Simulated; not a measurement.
**NaCl: a trial structure relaxed**

Where does this trial cell of NaCl go when cell and atoms are let free, and does the end survive a random kick?

Method: DFT PBE, scalar-relativistic, plane waves, PAW.

## (1) The starting structure

Symmetry: I4_1md, No. 109, tetragonal system. The conventional cell has a = 3.526 Å, b = 3.526 Å, c = 11.932 Å, α = 90.00°, β = 90.00°, γ = 90.00°. Na (site symmetry 2mm) is surrounded by 6 Cl at 2.65 to 2.69 Å. Cl (site symmetry 2mm) is surrounded by 6 Na at 2.65 to 2.69 Å.

As a file:

```xyz
4
Lattice="-1.7630 1.7630 5.9658 1.7630 -1.7630 5.9658 1.7630 1.7630 -5.9658" Properties=species:S:1:pos:R:3 pbc="T T T"
Na    0.0000    0.0000    6.4669
Na    1.7630    0.0000    3.4840
Cl    0.0000    0.0000   11.4304
Cl    0.0000    1.7630    2.4818
```

Recipe of the guess: 6-connected net, two elements alternating (I4_1md, No. 109). Lengths come from tabulated atomic sizes and are only a guess.

## (2) Probe: one point on a coarse mesh

File input.yaml:

```yaml
crystal:
  lattice:
    - [-1.76301758, 1.76301758, 5.96576935]
    - [1.76301758, -1.76301758, 5.96576935]
    - [1.76301758, 1.76301758, -5.96576935]
  atoms:
    - { symbol: Na, position: [0.542, 0.542, 0.0] }
    - { symbol: Na, position: [0.292, 0.792, 0.5] }
    - { symbol: Cl, position: [0.958, 0.958, 0.0] }
    - { symbol: Cl, position: [0.708, 0.208, 0.5] }
basis:
  ecutwfc: 420
kpoints:
  mp_grid: { grid: [8, 8, 8] }
hamiltonian:
  xc: pbe
scf:
  occupations: { method: gaussian, width: 0.1 }
  lower_state_search: "off"
output:
  forces: true
  stress: true
  eigenvalues: true
```

Command:

```bash
dft run input.yaml --threads 1 --pin off --max-ram 2560MiB --backend cpu --events-out ev --progress --plain --runs-dir out
```

Standard output (excerpt; [...] marks lines left out):

```text
[...]
SCF converged after 7 iterations
Free energy (F): -5138.311616 eV
[...]
E sigma→0 (E₀):  -5138.311616 eV
Fermi energy:    5.839693 eV
[...]
--- Forces (eV/Å), atoms counted from 1 ---
  atom   1  Na    -0.00000000    -0.00000000    -0.07754173
  atom   2  Na     0.00000000    -0.00000000    -0.07754173
  atom   3  Cl    -0.00000000    -0.00000000     0.07754973
  atom   4  Cl     0.00000000     0.00000000     0.07754973
[...]
--- Stress (GPa, compression-positive) ---
        7.939001       0.000000      -0.000000
        0.000000       7.939001      -0.000000
       -0.000000      -0.000000      10.962601
  P = ⅓ Tr σ = 8.9469 GPa (89.469 kbar)
--- Band table (eV; the first three rows and the last of 59) ---
  k-point 0: bands = ["-46.0373", "-46.0333", "-18.0376", "-17.9560", "-17.9560", "-17.9550", "-17.9272", "-17.9272", "-10.3258", "-9.6406", "0.2670", "2.6051", "2.6051", "2.8063", "2.8063", "3.2179", "8.4043", "10.4193", "12.3800", "12.5100"]
[...]
```

It took 5.1 s on 1 thread of Arm Neoverse V2, shared host; peak memory 0.36 GiB.

Read-out: pressure 8.9 GPa, largest force 0.08 eV/Å, gap on this mesh 5.13 eV. A guess like this is first relaxed loosely on the coarse mesh.

## (3) Rough relaxation on the coarse mesh

Edit input.yaml of step 2 so:

```diff
@@ -23 +23,6 @@
   eigenvalues: true
+relax:
+  adjacent_minimum: "off"
+  f_tol: 0.04
+  max_steps: 70
+  cell: { stress_tol: 0.4 }
```

Command:

```bash
dft run input.yaml --threads 1 --pin off --max-ram 2560MiB --backend cpu --events-out ev --progress --plain --runs-dir out
```

Standard output:

```text
Warning: RAYON_NUM_THREADS=1 ignored (pool sized by the plan → 1); use --threads N
basis.fft_grid_basis auto: the FFT boxes are laid along the combinations [[1, 0, 1], [0, 1, 1], [0, 0, 1]] of the cell's own vectors, 3.526, 3.526 and 6.466 Å long. The dense box has 24×24×45 points. Along the cell's own vectors, as sized, it would have 45×45×45, 3.52 times as many. Of the 8 symmetry operations that the crystal satisfies within crystal.symmetry.tolerance (time reversal apart; of a slab, those that keep its plane) the dense box along the cell's own vectors carries 8, and the one as laid loses 6 of those. basis.fft_grid_basis: typed keeps the cell's own vectors: state it where this run's energies or levels are differenced outside the engine with another run's, or held beside a run that keeps those vectors.
Engine: dft, aarch64-unknown-linux-gnu
Pseudopotentials: kind: paw
Pseudopotential: Na, paw, valence charge 9, recommended cutoff 420 eV (normal), Na.paw
Pseudopotential: Cl, paw, valence charge 7, recommended cutoff 420 eV (normal), Cl.paw
Functional definition: PBE
  parameter kappa = 0.804
  parameter beta = 0.06672455060314922
  exchange = pbe_x(kappa = kappa, mu = beta*pi^2/3)
  correlation = pbe_c(beta = beta)
Crystal: 4 atoms, lattice volume = 74.172 Å³
Basis set: ecut = 420 eV, 1427 PW (Γ), FFT grids on a1+a3, a2+a3, a3, exchange–correlation on 48×48×90 points (8 copies of the dense FFT grid, shifted against one another)
Bands: 20, of which v1, the nominal top of the filled ones, is band 16 counted from 1 (15 counted from 0)
Symmetry: 8 space group operations
Space group: I41md (ITA 109), of the structure as read, at distance tolerance 4.2e-5 Å
k-points: 59 of 512 (time reversal used)
Non-local potential: Na, projectors of the file, l = 0: 3, l = 1: 2, l = 2: 1
Non-local potential: Cl, projectors of the file, l = 0: 2, l = 1: 2, l = 2: 2
PAW form: soft (Blöchl's): semilocal exchange-correlation on the pseudo side does not see the compensation charge
PAW one-centre angular grid: Na, 110 points (default); XC on 64 Gauss nodes
PAW one-centre angular grid: Cl, 110 points (default); XC on 64 Gauss nodes
Initial density: superposition of atomic densities (neutral atoms: chi_scale 0, normalization atom), corrected by the library's trained network
Initial wavefunctions: pseudopotential atomic-orbital guess
Functional: x = pbe(κ = 0.804, μ = 0.2195149727645171), c = pbe(β = 0.06672455060314922)
SCF iter   1: F=—  HF=-5138.313512 eV  |F-HF|=—  |Δ(HF+E_count)|=         —  Δρ=1.02e-3  dr2=8.16e-4  ethr=1.77e-3  ⟨swp⟩=6.0  Hψ=5177  notcnv=0
preconditioner: auto → none  [insulator: Δε(μ)=5.126 eV  Ē_g=20.027 eV  σ=0.100 eV  W_gap=1.00  n_scr=12 (ndim 8)  ℏωp=22.8 eV  f_vac=0.052  D(μ)=0.00/eV (n_scr^D=0)  ε∞_Penn≈2.3]
SCF iter   2: F=—  HF=-5138.312001 eV  |F-HF|=—  |Δ(HF+E_count)|=   1.51e-3  Δρ=9.38e-4  dr2=9.29e-4  ethr=2.55e-6  ⟨swp⟩=2.1  Hψ=2606  notcnv=0
SCF iter   3: F=—  HF=-5138.311740 eV  |F-HF|=—  |Δ(HF+E_count)|=   2.61e-4  Δρ=4.65e-4  dr2=2.24e-4  ethr=2.55e-6  ⟨swp⟩=2.0  Hψ=1472  notcnv=0
SCF iter   4: F=—  HF=-5138.311668 eV  |F-HF|=—  |Δ(HF+E_count)|=   7.20e-5  Δρ=6.85e-5  dr2=3.40e-6  ethr=7.01e-7  ⟨swp⟩=2.0  Hψ=1651  notcnv=0
SCF iter   5: F=—  HF=-5138.311617 eV  |F-HF|=—  |Δ(HF+E_count)|=   5.07e-5  Δρ=5.36e-5  dr2=2.99e-6  ethr=1.06e-8  ⟨swp⟩=2.0  Hψ=1884  notcnv=0
SCF iter   6: F=—  HF=-5138.311617 eV  |F-HF|=—  |Δ(HF+E_count)|=   9.20e-7  Δρ=2.11e-5  dr2=4.50e-7  ethr=9.33e-9  ⟨swp⟩=2.0  Hψ=1528  notcnv=0
SCF iter   7: F=-5138.311616 eV  HF=-5138.311616 eV  |F-HF|=1.74e-8  |Δ(HF+E_count)|=   1.48e-7  Δρ=4.87e-6  dr2=2.51e-8  ethr=3.13e-10  ⟨swp⟩=2.8  Hψ=4017  notcnv=0
SCF 1 converged in 7 iterations: F = -5138.311616 eV  dr2 = 2.51e-8
relax step   1: F+E_penalty+E_count = -5138.31161635 eV  Δ(F+E_penalty+E_count) = +0.000e0 eV  max|allowed force component| = 7.755e-2 eV/Å  Δτ_max = 0.0000 Å  P = +8.947 GPa  Ω = 74.172 Å³  (7 SCF iters, dr2 threshold 1.00e-7 eV, accepted)
Crystal: 4 atoms, lattice volume = 81.550 Å³
Basis set: ecut = 420 eV, 1593 PW (Γ), FFT grids on a1+a3, a2+a3, a3, exchange–correlation on 48×48×90 points (8 copies of the dense FFT grid, shifted against one another)
Initial density: handed on by an earlier stage of this run
Initial wavefunctions: those handed on with the density
iter 1 solved again at ethr=5.13e-5 eV; its pass at ethr=3.10e-3 eV (dr2=1.64e-2 eV) is discarded
SCF iter   1: F=—  HF=-5138.631756 eV  |F-HF|=—  |Δ(HF+E_count)|=         —  Δρ=4.14e-3  dr2=1.64e-2  ethr=5.13e-5  ⟨swp⟩=1.0  Hψ=6379  notcnv=0
preconditioner: auto → Resta (q_TF=auto, 2.334 Å⁻¹)  ε∞=2.2  [insulator: Δε(μ)=4.985 eV  Ē_g=19.659 eV  σ=0.100 eV  W_gap=1.00  n_scr=20 (ndim 8)  ℏωp=21.8 eV  f_vac=0.073  D(μ)=0.00/eV (n_scr^D=0)  ε∞_Penn≈2.2]
SCF iter   2: F=—  HF=-5138.625253 eV  |F-HF|=—  |Δ(HF+E_count)|=   6.50e-3  Δρ=1.98e-3  dr2=3.85e-3  ethr=5.12e-5  ⟨swp⟩=2.0  Hψ=1534  notcnv=0
SCF iter   3: F=—  HF=-5138.624210 eV  |F-HF|=—  |Δ(HF+E_count)|=   1.04e-3  Δρ=5.63e-4  dr2=3.66e-4  ethr=1.20e-5  ⟨swp⟩=2.6  Hψ=2014  notcnv=0
SCF iter   4: F=—  HF=-5138.624255 eV  |F-HF|=—  |Δ(HF+E_count)|=   4.51e-5  Δρ=1.06e-4  dr2=7.94e-6  ethr=1.14e-6  ⟨swp⟩=3.0  Hψ=2210  notcnv=0
SCF iter   5: F=—  HF=-5138.624274 eV  |F-HF|=—  |Δ(HF+E_count)|=   1.90e-5  Δρ=2.39e-5  dr2=7.45e-7  ethr=2.48e-8  ⟨swp⟩=2.1  Hψ=1670  notcnv=0
SCF iter   6: F=-5138.624275 eV  HF=-5138.624275 eV  |F-HF|=8.12e-8  |Δ(HF+E_count)|=   1.04e-6  Δρ=6.55e-6  dr2=3.60e-8  ethr=1.25e-9  ⟨swp⟩=6.0  Hψ=4996  notcnv=0
SCF 2 converged in 6 iterations: F = -5138.624275 eV  dr2 = 3.60e-8
relax step   2: F+E_penalty+E_count = -5138.62427486 eV  Δ(F+E_penalty+E_count) = -3.127e-1 eV  max|allowed force component| = 2.994e-2 eV/Å  Δτ_max = 0.0059 Å  P = +4.209 GPa  Ω = 81.550 Å³  energy of the carried Pulay correction = -1.756e-4 eV  (6 SCF iters, dr2 threshold 4.00e-7 eV, accepted)
Crystal: 4 atoms, lattice volume = 88.261 Å³
Basis set: ecut = 420 eV, 1721 PW (Γ), FFT grids on a1+a3, a2+a3, a3, exchange–correlation on 48×48×90 points (8 copies of the dense FFT grid, shifted against one another)
iter 1 solved again at ethr=4.27e-5 eV; its pass at ethr=3.10e-3 eV (dr2=1.37e-2 eV) is discarded
SCF iter   1: F=—  HF=-5138.759037 eV  |F-HF|=—  |Δ(HF+E_count)|=         —  Δρ=3.59e-3  dr2=1.38e-2  ethr=4.27e-5  ⟨swp⟩=1.8  Hψ=6714  notcnv=0
preconditioner: auto → Resta (q_TF=auto, 2.304 Å⁻¹)  ε∞=2.2  [insulator: Δε(μ)=4.749 eV  Ē_g=19.439 eV  σ=0.100 eV  W_gap=1.00  n_scr=20 (ndim 8)  ℏωp=20.9 eV  f_vac=0.086  D(μ)=0.00/eV (n_scr^D=0)  ε∞_Penn≈2.2]
SCF iter   2: F=—  HF=-5138.753648 eV  |F-HF|=—  |Δ(HF+E_count)|=   5.39e-3  Δρ=1.70e-3  dr2=3.07e-3  ethr=4.27e-5  ⟨swp⟩=2.1  Hψ=1662  notcnv=0
SCF iter   3: F=—  HF=-5138.752804 eV  |F-HF|=—  |Δ(HF+E_count)|=   8.44e-4  Δρ=4.86e-4  dr2=2.97e-4  ethr=9.59e-6  ⟨swp⟩=2.5  Hψ=1980  notcnv=0
SCF iter   4: F=—  HF=-5138.752892 eV  |F-HF|=—  |Δ(HF+E_count)|=   8.77e-5  Δρ=9.23e-5  dr2=6.36e-6  ethr=9.28e-7  ⟨swp⟩=3.0  Hψ=2204  notcnv=0
SCF iter   5: F=—  HF=-5138.752907 eV  |F-HF|=—  |Δ(HF+E_count)|=   1.48e-5  Δρ=2.46e-5  dr2=9.17e-7  ethr=1.99e-8  ⟨swp⟩=2.9  Hψ=2204  notcnv=0
SCF iter   6: F=-5138.752908 eV  HF=-5138.752908 eV  |F-HF|=9.06e-8  |Δ(HF+E_count)|=   9.99e-7  Δρ=5.91e-6  dr2=3.47e-8  ethr=1.25e-9  ⟨swp⟩=6.0  Hψ=5002  notcnv=0
SCF 3 converged in 6 iterations: F = -5138.752908 eV  dr2 = 3.47e-8
relax step   3: F+E_penalty+E_count = -5138.75290804 eV  Δ(F+E_penalty+E_count) = -1.286e-1 eV  max|allowed force component| = 1.644e-2 eV/Å  Δτ_max = 0.0089 Å  P = +1.413 GPa  Ω = 88.261 Å³  energy of the carried Pulay correction = -3.215e-4 eV  (6 SCF iters, dr2 threshold 4.00e-7 eV, accepted)
Crystal: 4 atoms, lattice volume = 93.688 Å³
Basis set: ecut = 420 eV, 1835 PW (Γ), FFT grids on a1+a3, a2+a3, a3, exchange–correlation on 48×48×90 points (8 copies of the dense FFT grid, shifted against one another)
iter 1 solved again at ethr=2.78e-5 eV; its pass at ethr=3.10e-3 eV (dr2=8.91e-3 eV) is discarded
SCF iter   1: F=—  HF=-5138.780267 eV  |F-HF|=—  |Δ(HF+E_count)|=         —  Δρ=2.74e-3  dr2=9.11e-3  ethr=2.78e-5  ⟨swp⟩=2.6  Hψ=7199  notcnv=0
preconditioner: auto → Resta (q_TF=auto, 2.281 Å⁻¹)  ε∞=2.1  [insulator: Δε(μ)=4.514 eV  Ē_g=19.285 eV  σ=0.100 eV  W_gap=1.00  n_scr=20 (ndim 8)  ℏωp=20.3 eV  f_vac=0.096  D(μ)=0.00/eV (n_scr^D=0)  ε∞_Penn≈2.1]
SCF iter   2: F=—  HF=-5138.776857 eV  |F-HF|=—  |Δ(HF+E_count)|=   3.41e-3  Δρ=1.25e-3  dr2=1.88e-3  ethr=2.78e-5  ⟨swp⟩=2.5  Hψ=2026  notcnv=0
SCF iter   3: F=—  HF=-5138.776436 eV  |F-HF|=—  |Δ(HF+E_count)|=   4.21e-4  Δρ=3.96e-4  dr2=2.06e-4  ethr=5.87e-6  ⟨swp⟩=2.4  Hψ=1868  notcnv=0
SCF iter   4: F=—  HF=-5138.776565 eV  |F-HF|=—  |Δ(HF+E_count)|=   1.29e-4  Δρ=6.71e-5  dr2=3.85e-6  ethr=6.44e-7  ⟨swp⟩=3.0  Hψ=2208  notcnv=0
SCF iter   5: F=—  HF=-5138.776574 eV  |F-HF|=—  |Δ(HF+E_count)|=   8.98e-6  Δρ=1.76e-5  dr2=4.62e-7  ethr=1.25e-9  ⟨swp⟩=6.2  Hψ=5378  notcnv=0
SCF iter   6: F=-5138.776575 eV  HF=-5138.776575 eV  |F-HF|=4.99e-8  |Δ(HF+E_count)|=   5.74e-7  Δρ=4.41e-6  dr2=1.92e-8  ethr=1.25e-9  ⟨swp⟩=5.0  Hψ=4625  notcnv=0
SCF 4 converged in 6 iterations: F = -5138.776575 eV  dr2 = 1.92e-8
relax step   4: F+E_penalty+E_count = -5138.77657483 eV  Δ(F+E_penalty+E_count) = -2.367e-2 eV  max|allowed force component| = 2.768e-3 eV/Å  Δτ_max = 0.0005 Å  P = -0.201 GPa  Ω = 93.688 Å³  energy of the carried Pulay correction = -4.311e-4 eV  (6 SCF iters, dr2 threshold 4.00e-7 eV, accepted)
Crystal: 4 atoms, lattice volume = 92.988 Å³
Basis set: ecut = 420 eV, 1819 PW (Γ), FFT grids on a1+a3, a2+a3, a3, exchange–correlation on 48×48×90 points (8 copies of the dense FFT grid, shifted against one another)
iter 1 solved again at ethr=6.51e-7 eV; its pass at ethr=3.10e-3 eV (dr2=2.08e-4 eV) is discarded
SCF iter   1: F=—  HF=-5138.777774 eV  |F-HF|=—  |Δ(HF+E_count)|=         —  Δρ=4.74e-4  dr2=2.09e-4  ethr=6.51e-7  ⟨swp⟩=2.0  Hψ=7057  notcnv=0
preconditioner: auto → Resta (q_TF=auto, 2.284 Å⁻¹)  ε∞=2.7  [insulator: Δε(μ)=4.449 eV  Ē_g=11.828 eV  σ=0.100 eV  W_gap=1.00  n_scr=20 (ndim 8)  ℏωp=15.4 eV  f_vac=0.086  D(μ)=0.00/eV (n_scr^D=0)  ε∞_Penn≈2.7]
SCF iter   2: F=—  HF=-5138.777812 eV  |F-HF|=—  |Δ(HF+E_count)|=   3.81e-5  Δρ=2.33e-4  dr2=4.86e-5  ethr=6.51e-7  ⟨swp⟩=3.0  Hψ=2207  notcnv=0
SCF iter   3: F=—  HF=-5138.777810 eV  |F-HF|=—  |Δ(HF+E_count)|=   1.73e-6  Δρ=6.17e-5  dr2=4.52e-6  ethr=1.52e-7  ⟨swp⟩=2.8  Hψ=1899  notcnv=0
SCF iter   4: F=-5138.777812 eV  HF=-5138.777812 eV  |F-HF|=2.30e-7  |Δ(HF+E_count)|=   2.00e-6  Δρ=1.30e-5  dr2=1.47e-7  ethr=1.25e-9  ⟨swp⟩=4.0  Hψ=6122  notcnv=0
SCF 5 converged in 4 iterations: F = -5138.777812 eV  dr2 = 1.47e-7
relax step   5: F+E_penalty+E_count = -5138.77781236 eV  Δ(F+E_penalty+E_count) = -1.238e-3 eV  max|allowed force component| = 6.151e-4 eV/Å  Δτ_max = 0.0002 Å  P = -0.020 GPa  Ω = 92.988 Å³  energy of the carried Pulay correction = -4.174e-4 eV  (4 SCF iters, dr2 threshold 4.00e-7 eV, accepted)
Basis set: ecut = 420 eV, 1819 PW (Γ), FFT grids on a1+a3, a2+a3, a3, exchange–correlation on 50×50×100 points (8 copies of the dense FFT grid, shifted against one another)
Initial wavefunctions: pseudopotential atomic-orbital guess (no wavefunctions were taken with the density)
iter 1 solved again at ethr=1.85e-6 eV; its pass at ethr=3.10e-3 eV (dr2=5.90e-4 eV) is discarded
SCF iter   1: F=—  HF=-5138.770894 eV  |F-HF|=—  |Δ(HF+E_count)|=         —  Δρ=7.17e-4  dr2=3.07e-5  ethr=1.85e-6  ⟨swp⟩=2.1  Hψ=7686  notcnv=0
preconditioner: auto → Resta (q_TF=auto, 2.284 Å⁻¹)  ε∞=2.7  [insulator: Δε(μ)=4.466 eV  Ē_g=11.841 eV  σ=0.100 eV  W_gap=1.00  n_scr=20 (ndim 8)  ℏωp=15.4 eV  f_vac=0.087  D(μ)=0.00/eV (n_scr^D=0)  ε∞_Penn≈2.7]
SCF iter   2: F=—  HF=-5138.779587 eV  |F-HF|=—  |Δ(HF+E_count)|=   8.69e-3  Δρ=3.56e-4  dr2=6.14e-6  ethr=9.58e-8  ⟨swp⟩=2.0  Hψ=2124  notcnv=0
SCF iter   3: F=—  HF=-5138.783305 eV  |F-HF|=—  |Δ(HF+E_count)|=   3.72e-3  Δρ=8.76e-5  dr2=5.66e-7  ethr=1.92e-8  ⟨swp⟩=2.0  Hψ=2006  notcnv=0
SCF iter   4: F=—  HF=-5138.783543 eV  |F-HF|=—  |Δ(HF+E_count)|=   2.38e-4  Δρ=5.91e-6  dr2=3.67e-8  ethr=1.77e-9  ⟨swp⟩=2.0  Hψ=2124  notcnv=0
SCF iter   5: F=—  HF=-5138.783543 eV  |F-HF|=—  |Δ(HF+E_count)|=   5.38e-8  Δρ=2.60e-6  dr2=7.18e-9  ethr=1.15e-10  ⟨swp⟩=2.0  Hψ=1652  notcnv=0
SCF iter   6: F=-5138.783543 eV  HF=-5138.783543 eV  |F-HF|=3.23e-9  |Δ(HF+E_count)|=   1.89e-8  Δρ=9.48e-7  dr2=1.72e-9  ethr=8.00e-12  ⟨swp⟩=4.9  Hψ=4484  notcnv=0
SCF 6 converged in 6 iterations: F = -5138.783543 eV  dr2 = 1.72e-9
relax step   6: F+E_penalty+E_count = -5138.78354308 eV  Δ(F+E_penalty+E_count) = -5.731e-3 eV  max|allowed force component| = 5.559e-4 eV/Å  Δτ_max = 0.0000 Å  P = +0.122 GPa  Ω = 92.988 Å³  stress off target by 2.96e-1 GPa  SCF on the basis re-selected at this cell (its energy is not comparable with the rows above)  (6 SCF iters)
basis re-selected at this cell: Δ(F+E_penalty+E_count) = -5.731e-3 eV, ΔP = +0.142 GPa vs the last step (what re-selecting the basis moved, of the pressure what is left beyond the Pulay correction that the steps carried, after the strain that the cell walked since its last selection, with what the two solves' SCF thresholds leave and, on support functions, any second-order correction that the steps lacked; it is no measure of the basis error at this ecutwfc). The dense FFT grid was sized anew with the basis: this SCF ran on 25×25×50 points, the steps before it on 24×24×45, so part of this shift can come from that change (see relax.cell in the input reference). This SCF's stress stands 2.96e-1 GPa from its target on what of the cell is left free (relax.cell.stress_tol is 4.00e-1 GPa) and its largest allowed force component is 5.56e-4 eV/Å (relax.f_tol is 4.00e-2 eV/Å): within both
SCF converged after 6 iterations
Free energy (F): -5138.783543 eV
Harris-Foulkes:  -5138.783543 eV  (|F-HF|=3.23e-9)
Internal energy: -5138.783543 eV  (E = F + TS)
E sigma→0 (E₀):  -5138.783543 eV
Fermi energy:    3.444286 eV
--- Per-component energies (eV) ---
  E_band       = -477.718984
  E_kinetic    = 565.580572
  E_local      = -3101.504518  (includes V_loc(G=0)·N_el)
  E_nonlocal   = 287.016869
  E_hartree    = 1095.611023
  E_xc         = -293.942507
  E_vxc        = -346.455542  (∫ρ·V_xc dr)
  E_paw        = -1845.043713  (= ΣΔE_a)
  E_vpaw       = -73.579315  (= ΣTr[D̂ρ^β])
  E_aug_tail   = 0.000097  (compensation charges beyond the density's cutoff)
  E_ewald      = -1846.501367
  E_smearing   = -0.000000  (= −TS)
  E_closure    = 0.000000  (closes the sum)
  Σ components = -5138.783543   (vs F -5138.783543, Δ=0.00e0)
--- Forces (eV/Å), atoms counted from 1 ---
  atom   1  Na    -0.00000000     0.00000000    -0.00055412
  atom   2  Na     0.00000000     0.00000000    -0.00055412
  atom   3  Cl     0.00000000     0.00000000     0.00055764
  atom   4  Cl     0.00000000    -0.00000000     0.00055764
  max |Σ_I F_I| component: 7.04e-6 eV/Å
--- Stress (GPa, compression-positive) ---
        0.034415      -0.000000       0.000000
       -0.000000       0.034415      -0.000000
        0.000000      -0.000000       0.295672
  P = ⅓ Tr σ = 0.1215 GPa (1.215 kbar)
--- Band table (eV; the first three rows and the last of 59) ---
  k-point 0: bands = ["-48.2663", "-48.2655", "-20.2072", "-20.1841", "-20.1841", "-20.1813", "-20.1552", "-20.1552", "-11.6459", "-11.3529", "-0.9106", "0.8837", "0.8837", "0.9908", "1.0186", "1.0186", "5.6713", "8.1930", "10.0205", "10.6586"]
  k-point 1: bands = ["-48.2661", "-48.2653", "-20.2048", "-20.1877", "-20.1872", "-20.1811", "-20.1590", "-20.1582", "-11.5736", "-11.3120", "-0.7626", "0.5356", "0.6257", "0.6826", "0.7851", "1.0555", "6.4226", "8.7955", "9.9172", "11.0083"]
  k-point 2: bands = ["-48.2655", "-48.2649", "-20.1990", "-20.1950", "-20.1941", "-20.1821", "-20.1668", "-20.1652", "-11.4018", "-11.2191", "-0.4153", "-0.0598", "0.1531", "0.1875", "0.3411", "1.0299", "7.8509", "9.0140", "10.0743", "10.4764"]
  k-point 58: bands = ["-48.2659", "-48.2659", "-20.1943", "-20.1943", "-20.1843", "-20.1843", "-20.1551", "-20.1551", "-11.5035", "-11.5035", "-0.0925", "-0.0925", "0.8125", "0.8125", "1.0973", "1.0973", "7.0197", "7.0197", "10.2043", "10.2043"]
--- Relaxed structure (5 steps of the walk, 5 accepted, 1 SCFs on fresh bases) ---
  F+E_penalty+E_count = -5138.78354308 eV   max|allowed force component| = 5.559e-4 eV/Å   (the final SCF, on the basis selected at the relaxed cell)
  cell:  # Å, volume = 92.9877 Å³
    - [-1.8520576162182287, 1.8520576162182287, 6.777296252444529]
    - [1.8520576162182287, -1.8520576162182287, 6.777296252444529]
    - [1.8520576162182287, 1.8520576162182287, -6.777296252444529]
  atoms:
    - { symbol: Na, position: [0.5431731913829799, 0.5431731913829799, 2.5051935422355337e-33] }
    - { symbol: Na, position: [0.29317319138298, 0.7931731913829799, 0.49999999999999994] }
    - { symbol: Cl, position: [0.9568268086170202, 0.9568268086170202, 8.542553015514678e-33] }
    - { symbol: Cl, position: [0.7068268086170201, 0.2068268086170201, 0.49999999999999994] }
```

Wall time 41 s (1 thread of Arm Neoverse V2, shared host); peak memory 0.4 GiB.

The steps of the relaxation:

```csv
step,energy from step 1 (eV/cell),largest force component (eV/Å),pressure (GPa),volume (Å³)
1,0.0000,0.0775,8.95,74.17
2,-0.3127,0.0299,4.21,81.55
3,-0.4413,0.0164,1.41,88.26
4,-0.4650,0.0028,-0.20,93.69
5,-0.4662,0.0006,-0.02,92.99
6,-0.4719,0.0006,0.12,92.99
```

Step 1 is the start. Step 6 repeats the geometry before it on a plane-wave basis chosen anew for that cell, so its energy need not be comparable with the rows above.

Lengths and angles in the start's conventional setting:

|  | before | after | change |
| --- | --- | --- | --- |
| a (Å) | 3.526 | 3.704 | +5.1 % |
| b (Å) | 3.526 | 3.704 | +5.1 % |
| c (Å) | 11.932 | 13.555 | +13.6 % |
| volume (Å³/atom) | 18.54 | 23.25 | +25.4 % |
| shortest distance (Å) | 2.652 | 2.869 | +8.2 % |
| space group (0.01 Å) | I4_1md | I4_1md | same |

Forces and stress were held to the start's 8 operations: a distortion of lower symmetry was not tested.

[end of part 1 of 4]
